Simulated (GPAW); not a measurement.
A run of GPAW 26.7.0 is set up as follows.

The input run.py:

```python
from ase import Atoms
from ase.calculators.mixing import SumCalculator
from ase.filters import FrechetCellFilter
from ase.io import write
from ase.optimize import BFGS
from dftd3.ase import DFTD3
from gpaw import GPAW, PW

atoms = Atoms(['Zr', 'Zr', 'Zr', 'Mo', 'C'],
              cell=[[4.94251, 0.0, 0.0],
                    [0.0, 4.94251, 0.0],
                    [0.0, 0.0, 4.94251]],
              scaled_positions=[[0.5, 0.0, 0.0],
                                [0.0, 0.5, 0.0],
                                [0.0, 0.0, 0.5],
                                [0.0, 0.0, 0.0],
                                [0.5, 0.5, 0.5]],
              pbc=True)

calc = GPAW(mode=PW(800),
            xc='PBE',
            kpts={'size': (5, 5, 5), 'gamma': True},
            occupations={'name': 'fermi-dirac', 'width': 0.05},
            nbands=49,
            convergence={'density': 1e-05, 'forces': 0.0001},
            maxiter=150,
            txt='gpaw.txt')
atoms.calc = SumCalculator([calc, DFTD3(method='pbe', damping='d3bj')])
opt = BFGS(FrechetCellFilter(atoms), trajectory='relax.traj', logfile='-')
done = opt.run(fmax=0.02, steps=60)
calc.write('gs.gpw')
write('result.traj', atoms)
print('Converged:', done)
print('Cell:', atoms.cell.cellpar().round(4))
print('Volume:', round(atoms.get_volume(), 4))
print(atoms.get_scaled_positions().round(5))
```

Potentials or basis: GPAW PAW data sets (gpaw-data 1.2.1), pw.

Command:

```sh
$ OMP_NUM_THREADS=1 python run.py
```

(1) What does it give for the space group after relaxing (to 0.05 Å)?

(2) What does it give for the band gap on the k mesh?

(3) Estimate the dispersion energy per atom.

Results:

(1) Pm-3m (No. 221).

(2) none (metal or under the smearing width).

(3) -0.448 eV.

Caveat: the real-space grid changes only in steps as the cell moves.

Cost: the PBE+D3(BJ) cell relaxation behind this (5 atoms in its input) took 2.9 min of wall time on one thread of Arm Neoverse V2. The host was shared, so the time is rough.
